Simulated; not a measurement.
# Al3W: a trial structure relaxed, part 2 of 2

Where does this trial cell of Al3W go when cell and atoms are let free?

DFT PBE, scalar-relativistic, plane waves, PAW. The steps go on from the part before.

### Step 4. Full relaxation

The end of the coarse run is made exact in the group found at a tolerance of 0.06 Å and reduced to its primitive cell.

File input.yaml:

```yaml
crystal:
  lattice:
    - [4.8145022803, 0.0, 0.0]
    - [0.0, 4.8145022803, 0.0]
    - [0.0, 0.0, 4.6637006786]
  atoms:
    - { symbol: Al, position: [0.0, 0.5, 0.0] }
    - { symbol: Al, position: [0.5, 0.0, 0.0] }
    - { symbol: Al, position: [0.5, 0.5, 0.0] }
    - { symbol: W, position: [0.5, 0.5, 0.5] }
basis:
  ecutwfc: 420
kpoints:
  mp_grid: { grid: [10, 10, 10] }
hamiltonian:
  xc: pbe
scf:
  occupations: { method: gaussian, width: 0.1 }
output:
  forces: true
  stress: true
  eigenvalues: true
  write_density: true
  write_potential: true
  elf: true
  volumetric_format: npy
relax:
  adjacent_minimum: "off"
  f_tol: 0.01
  max_steps: 80
  cell: { stress_tol: 0.05 }
```

Started as:

```bash
> dft run input.yaml --threads 1 --pin off --max-ram 2560MiB --backend cpu --events-out ev --progress --plain --runs-dir out
```

What it wrote, cut to the lines that bear on the results:

```text
Warning: RAYON_NUM_THREADS=1 ignored (pool sized by the plan → 1); use --threads N
[...]
Pseudopotentials: kind: paw
Pseudopotential: Al, paw, valence charge 3, recommended cutoff 420 eV (normal), Al.paw
Pseudopotential: W, paw, valence charge 14, recommended cutoff 420 eV (normal), W.paw
Functional definition: PBE
[...]
Crystal: 4 atoms, lattice volume = 108.102 Å³
Basis set: ecut = 420 eV, 2091 PW (Γ), exchange–correlation on 72×72×64 points (8 copies of the dense FFT grid, shifted against one another)
Bands: 16, of which v1, the nominal top of the filled ones, is band 12 counted from 1 (11 counted from 0)
Symmetry: 16 space group operations
Space group: P4/mmm (ITA 123), of the structure as read, at distance tolerance 4.8e-5 Å
k-points: 126 of 1000
[...]
SCF iter   1: F=—  HF=-11989.810949 eV  |F-HF|=—  |Δ(HF+E_count)|=         —  Δρ=6.74e-3  dr2=1.38e-1  ethr=1.77e-3  ⟨swp⟩=6.2  Hψ=11644  notcnv=0
[...]
        0.000000       0.000000      -0.009290
  P = ⅓ Tr σ = -0.0056 GPa (-0.056 kbar)
--- Band table (eV; the first three rows and the last of 126) ---
  k-point 0: bands = ["-68.8152", "-33.1406", "-33.1406", "-32.9163", "-3.6962", "2.2983", "2.6617", "2.6617", "2.7751", "4.2035", "4.3191", "4.3191", "5.2903", "5.5041", "6.3701", "8.8436"]
[...]
--- Relaxed structure (3 steps of the walk, 3 accepted, 1 SCFs on fresh bases) ---
  F+E_penalty+E_count = -11989.79743129 eV   max|allowed force component| = 2.012e-29 eV/Å   (the final SCF, on the basis selected at the relaxed cell)
  cell:  # Å, volume = 107.8251 Å³
    - [4.794398474060262, 9.732342835537059e-35, 0.0]
    - [4.86617141776853e-34, 4.794398474060262, 0.0]
    - [0.0, 0.0, 4.69085068076547]
  atoms:
    - { symbol: Al, position: [1.9918326663271768e-35, 0.49999999999999994, 0.0] }
    - { symbol: Al, position: [0.49999999999999994, 2.48551808570859e-36, 0.0] }
    - { symbol: Al, position: [0.49999999999999994, 0.49999999999999994, 0.0] }
    - { symbol: W, position: [0.49999999999999994, 0.49999999999999994, 0.49999999999999994] }
```

Run time: 3 min. Hardware: 1 thread of Intel Xeon at 2.50GHz (Skylake/Cascade Lake), shared host; peak memory 0.53 GiB.

The steps of the relaxation:

```
step  E - E(step 1) (eV/cell)  largest force component (eV/Å)  pressure (GPa)  volume (Å³)
   1                   0.0000                          0.0000            0.09       108.10
   2                  -0.0032                          0.0000           -0.09       108.14
   3                  -0.0036                          0.0000           -0.01       107.83
   4                  -0.0035                          0.0000           -0.01       107.83
```

Step 1 is the start. Step 4 repeats the geometry before it on a plane-wave basis chosen anew for that cell, so its energy need not be comparable with the rows above.

|  | before | after | change |
| --- | --- | --- | --- |
| a (Å) | 4.815 | 4.794 | -0.4 % |
| b (Å) | 4.815 | 4.794 | -0.4 % |
| c (Å) | 4.664 | 4.691 | +0.6 % |
| volume (Å³/atom) | 27.03 | 26.96 | -0.3 % |
| shortest distance (Å) | 2.332 | 2.345 | +0.6 % |
| space group (0.01 Å) | P4/mmm | P4/mmm | same |

The run keeps the 16 symmetry operations of the start, so it could not have lowered the symmetry.

Density in a lattice plane of the grid's cell (edges 4.79 and 4.69 Å, at 0.500 of the third edge), which holds Al and W.

Values in e/Å³, 12 rows by 12 columns:
```
0.08 0.13 0.26 0.29 0.28 0.15 0.10 0.15 0.28 0.29 0.26 0.13
0.15 0.19 0.22 0.24 0.29 0.34 0.34 0.34 0.29 0.24 0.22 0.19
0.14 0.14 0.16 0.20 0.30 0.49 0.61 0.49 0.30 0.20 0.16 0.14
0.08 0.09 0.12 0.19 0.42 1.33 2.20 1.33 0.42 0.19 0.12 0.09
0.06 0.06 0.10 0.22 1.06 4.21 5.40 4.21 1.06 0.22 0.10 0.06
0.05 0.06 0.09 0.25 1.70 5.27 3.59 5.27 1.70 0.25 0.09 0.06
0.06 0.06 0.10 0.22 1.06 4.21 5.40 4.21 1.06 0.22 0.10 0.06
0.08 0.09 0.12 0.19 0.42 1.33 2.20 1.33 0.42 0.19 0.12 0.09
0.14 0.14 0.16 0.20 0.30 0.49 0.61 0.49 0.30 0.20 0.16 0.14
0.15 0.19 0.22 0.24 0.29 0.34 0.34 0.34 0.29 0.24 0.22 0.19
0.08 0.13 0.26 0.29 0.28 0.15 0.10 0.15 0.28 0.29 0.26 0.13
0.07 0.10 0.26 0.32 0.25 0.09 0.07 0.09 0.25 0.32 0.26 0.10
```
Columns run along the first of these edges and rows up along the second, over one cell in 12 and 12 even steps from the bottom left corner. Atoms in the plane (fractional): Al at (0.00, 0.00), Al at (0.50, 0.00), W at (0.50, 0.50).

ELF in the same plane.

Ten even steps from ' ' (0.00) to '@' (0.80):
```
==::  ==%%@@@@%%**::    ..    ::**%%@@@@%%==  ::
  ..--##@@@@@@%%##==::      ::==##%%@@@@@@##--..
====##@@@@@@@@%%%%##++======++##%%%%@@@@@@@@##==
##%%%%@@@@@@%%######################%%@@@@@@%%%%
%%%%%%%%%%####**++++++******++++++**####%%%%%%%%
########****++==----==++**++==----==++****######
++++++++++==--::--==**%%%%%%**==--::--==++++++++
========----::::==##%%%%##%%%%##==::::----======
----------::::--**%%%%==::==%%%%**--::::--------
--------::::::--##@@##..  ..##@@##--::::::------
----------::::--**%%%%==::==%%%%**--::::--------
========----::::==##%%%%##%%%%##==::::----======
++++++++++==--::--==**%%%%%%**==--::--==++++++++
########****++==----==++**++==----==++****######
%%%%%%%%%%####**++++++******++++++**####%%%%%%%%
##%%%%@@@@@@%%######################%%@@@@@@%%%%
====##@@@@@@@@%%%%##++======++##%%%%@@@@@@@@##==
  ..--##@@@@@@%%##==::      ::==##%%@@@@@@##--..
==::  ==%%@@@@%%**::    ..    ::**%%@@@@%%==  ::
##++  --%%@@@@%%++..  ......  ..++%%@@@@%%--  ++
```
Columns run along the first of these edges and rows up along the second, over one cell in 24 and 20 even steps from the bottom left corner. Atoms in the plane (fractional): Al at (0.00, 0.00), Al at (0.50, 0.00), W at (0.50, 0.50).

Both are smooth fields of the valence electrons: close to the nuclei they are not physical.

Maxima of ELF outside the ion cores: 0.80 on the Al–Al line, 1.1 Å from Al; 0.61 on the Al–W line, 1.0 Å from Al.

### Step 5. Variant: xc pbesol, occupations.method fermi_dirac

File input.yaml:

```yaml
crystal:
  lattice:
    - [4.7943984741, 0.0, 0.0]
    - [0.0, 4.7943984741, 0.0]
    - [0.0, 0.0, 4.6908506808]
  atoms:
    - { symbol: Al, position: [0.0, 0.5, 0.0] }
    - { symbol: Al, position: [0.5, 0.0, 0.0] }
    - { symbol: Al, position: [0.5, 0.5, 0.0] }
    - { symbol: W, position: [0.5, 0.5, 0.5] }
basis:
  ecutwfc: 420
kpoints:
  mp_grid: { grid: [10, 10, 10] }
hamiltonian:
  xc: pbesol
scf:
  occupations: { method: fermi_dirac, width: 0.1 }
output:
  forces: true
  eigenvalues: true
  stress: true
```

Started as:

```bash
> dft run input.yaml --threads 1 --pin off --max-ram 2560MiB --backend cpu --events-out ev --progress --plain --runs-dir out
```

What it wrote, cut to the lines that bear on the results:

```text
Warning: RAYON_NUM_THREADS=1 ignored (pool sized by the plan → 1); use --threads N
[...]
[... 3 set-up lines as earlier in the session ...]
Functional definition: PBEsol
[...]
Crystal: 4 atoms, lattice volume = 107.825 Å³
Basis set: ecut = 420 eV, 2091 PW (Γ), exchange–correlation on 72×72×64 points (8 copies of the dense FFT grid, shifted against one another)
Bands: 16, of which v1, the nominal top of the filled ones, is band 12 counted from 1 (11 counted from 0)
[... 2 set-up lines as earlier in the session ...]
k-points: 126 of 1000
[...]
SCF iter   1: F=—  HF=-11822.263503 eV  |F-HF|=—  |Δ(HF+E_count)|=         —  Δρ=5.23e-3  dr2=5.64e-2  ethr=1.77e-3  ⟨swp⟩=6.1  Hψ=11565  notcnv=0
[...]
SCF iter   7: F=-11822.256041 eV  HF=-11822.256041 eV  |F-HF|=4.77e-10  |Δ(HF+E_count)|=   1.61e-8  Δρ=1.11e-6  dr2=1.44e-9  ethr=4.35e-10  ⟨swp⟩=5.0  Hψ=8275  notcnv=0
[...]
SCF converged after 7 iterations
Free energy (F): -11822.256041 eV
[...]
E sigma→0 (E₀):  -11822.172609 eV
Entropy (-TS):   -0.166863 eV (-41.716 meV/atom)
Fermi energy:    5.019621 eV
[...]
--- Forces (eV/Å), atoms counted from 1 ---
  atom   1  Al     0.00000000     0.00000000     0.00000000
  atom   2  Al     0.00000000     0.00000000     0.00000000
  atom   3  Al     0.00000000    -0.00000000     0.00000000
  atom   4  W      0.00000000    -0.00000000     0.00000000
[...]
--- Stress (GPa, compression-positive) ---
       -0.896553       0.000000       0.000000
        0.000000      -0.896553       0.000000
        0.000000       0.000000      -2.229227
  P = ⅓ Tr σ = -1.3408 GPa (-13.408 kbar)
--- Band table (eV; the first three rows and the last of 126) ---
  k-point 0: bands = ["-68.8813", "-33.1881", "-33.1881", "-32.9775", "-3.7823", "2.2229", "2.5775", "2.5775", "2.6704", "4.1202", "4.2224", "4.2224", "5.2078", "5.3840", "6.2880", "8.7087"]
[...]
```

Run time: 33 s. Hardware: 1 thread of Intel Xeon at 2.50GHz (Skylake/Cascade Lake), shared host; peak memory 0.49 GiB.

| run | ending | energy change | pressure (GPa) | gap (eV) | force (eV/Å) | cycles | time |
| --- | --- | --- | --- | --- | --- | --- | --- |
| step 4 | converged | - | 0.0 | 0.00 | 0.00 | - | 3 min |
| variant | converged | not comparable | -1.3 | 0.00 | 0.00 | 7 | 33 s |

After a change of functional the difference of the totals has no physical meaning; the pressure goes from 0.0 to -1.3 GPa. The smearing changed too.

### Step 6. Results

What follows sums up all 2 parts. Changes of volume or cell count from the first structure of part 1.

| quantity | value |
| --- | --- |
| symmetry at the end (tolerance 0.05 Å) | space group P4/mmm (No. 123) |
| conventional cell | a = 4.794 Å, b = 4.794 Å, c = 4.691 Å, α = 90.00°, β = 90.00°, γ = 90.00° |
| volume | 26.96 Å³/atom |
| energy over the elements | +1.89 eV/atom |
| gap on the mesh | none (metal) |

The space group P4/mmm (No. 123) is kept, and the volume per atom grows by 60.3 % from the first guess. The formation energy is positive, so the separate elements lie lower. No finished test with a distortion of lower symmetry is shown, so the end may be a saddle point. The runs treat W without spin-orbit coupling.
